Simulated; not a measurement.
# CH4Si (SMILES C[SiH]): BLYP/def2-TZVP

Aim: the electronic atomisation energy of CH4Si at BLYP/def2-TZVP, from 4 runs. 

The results are computed with an electronic-structure code.

44 further runs of the same task are left out: 44 set aside as unsound or not needed.

### Step 1. Starting point

The species is CH4Si (6 atoms), meant as a singlet with charge 0. SMILES: `C[SiH]`. The coordinates come from a PBE0-D4/def2-TZVP relaxation.

Bond lengths: C1–Si2 1.892 Å, C1–H3 1.098 Å, C1–H4 1.091 Å, C1–H5 1.098 Å, Si2–H6 1.531 Å. Angles: C1–Si2–H6 94.2°, Si2–C1–H3 109.7°, Si2–C1–H4 113.8°, Si2–C1–H5 109.5°, H3–C1–H4 109.0°, H3–C1–H5 105.5°, H4–C1–H5 109.0°.

### Step 2. A single-point energy at BLYP/def2-TZVP

Contents of molecule.yaml:

```yaml
crystal:
  periodic: [false, false, false]
  atoms:
    - {symbol: C, position_ang: [-0.093500, -0.366000, -0.370300]}
    - {symbol: Si, position_ang: [0.917300, 0.209800, 1.122300]}
    - {symbol: H, position_ang: [-1.156900, -0.410100, -0.102200]}
    - {symbol: H, position_ang: [0.215000, -1.335600, -0.763000]}
    - {symbol: H, position_ang: [-0.024000, 0.382000, -1.170800]}
    - {symbol: H, position_ang: [0.142200, 1.520000, 1.284000]}
basis:
  gaussian: {orbitals: def2-TZVP}
hamiltonian: {xc: {name: BLYP}}
accuracy: high
output: {orbitals: {seedname: orbitals}}
```

Command:

```
$ dft run molecule.yaml --threads 1 --pin off --max-ram 3480MiB --events-out events.jsonl --progress --plain --runs-dir runs
```

The log of the run:

```text
Warning: RAYON_NUM_THREADS=1 ignored (pool sized by the plan → 1); use --threads N
Functional definition: BLYP
  name "BLYP"
  parameter beta = 0.0042
  parameter a = 0.04918
  parameter b = 0.132
  parameter c = 0.2533
  parameter d = 0.349
  exchange = b88_x(beta = beta)
  correlation = lyp_c(a = a, b = b, c = c, d = d)
1657 factors; integrals over basis functions are off by at most 3.7e-9 eV
mean field evaluation 1: about -8967.7447 eV, gradient 6.6e1 eV
mean field evaluation 2: about -8941.1359 eV, gradient 1.0e2 eV
mean field evaluation 4: about -8977.8544 eV, gradient 5.3e0 eV
mean field evaluation 8: about -8977.9516 eV, gradient 4.6e-2 eV
mean field evaluation 16: about -8977.9516 eV, gradient 1.9e-4 eV
mean field -8977.95156831 eV, -329.9336346614 hartree, gradient 9.0e-9 eV, S^2 0.000000; 0 other end points of the search recorded, 0 dependent functions left out
reference -8977.95161555 eV, -329.9336363973 hartree; 12, 12 occupied and 80, 80 virtual orbitals, 1657 factors
Total energy: -8977.95161555 eV, -329.9336363973 hartree
```

Wall time 4.5 s (1 thread of Arm Neoverse V2, shared host); peak memory 0.19 GiB.

### Step 3. The C atom

Contents of input.yaml:

```yaml
crystal:
  periodic: [false, false, false]
  atoms:
    - {symbol: C, position_ang: [0.000000, 0.000000, 0.000000]}
basis:
  gaussian:
    orbitals: def2-TZVP
magnetization:
  spin_polarized: true
  initial_magnetization: 2
hamiltonian:
  xc: {name: BLYP}
accuracy: high
```

Run the same way, it converges to -37.84656 Eh (log not shown).

### Step 4. The H atom

Contents of molecule.yaml:

```yaml
crystal:
  periodic: [false, false, false]
  atoms:
    - {symbol: H, position_ang: [0.000000, 0.000000, 0.000000]}
basis:
  gaussian: {orbitals: def2-TZVP}
magnetization: {spin_polarized: true, initial_magnetization: 1}
hamiltonian: {xc: {name: BLYP}}
accuracy: high
```

Run the same way, it converges to -0.49755 Eh (log not shown).

### Step 5. The Si atom

Contents of run.yaml:

```yaml
crystal:
  periodic: [false, false, false]
  atoms:
    - {symbol: Si, position_ang: [0.000000, 0.000000, 0.000000]}
basis:
  gaussian: {orbitals: def2-TZVP}
magnetization: {spin_polarized: true, initial_magnetization: 2}
hamiltonian: {xc: {name: BLYP}}
accuracy: high
```

Run the same way, it converges to -289.37739 Eh (log not shown).

### Step 6. Summary of results

Level: BLYP/def2-TZVP.

| quantity | value |
| --- | --- |
| molecule: total energy | -329.93364 Eh |
| molecule: HOMO energy | -5.15 eV |
| molecule: LUMO energy | -3.27 eV |
| molecule: HOMO–LUMO gap | 1.88 eV |
| C atom: total energy | -37.84656 Eh |
| C atom: ⟨S²⟩ | 2.003 |
| H atom: total energy | -0.49755 Eh |
| H atom: ⟨S²⟩ | 0.750 |
| Si atom: total energy | -289.37739 Eh |
| Si atom: ⟨S²⟩ | 2.003 |
| electronic atomisation energy | 19.578 eV |

**Reading.** Taking the molecule apart into free atoms costs 19.58 eV (451 kcal/mol), before zero-point energy and without spin-orbit coupling.
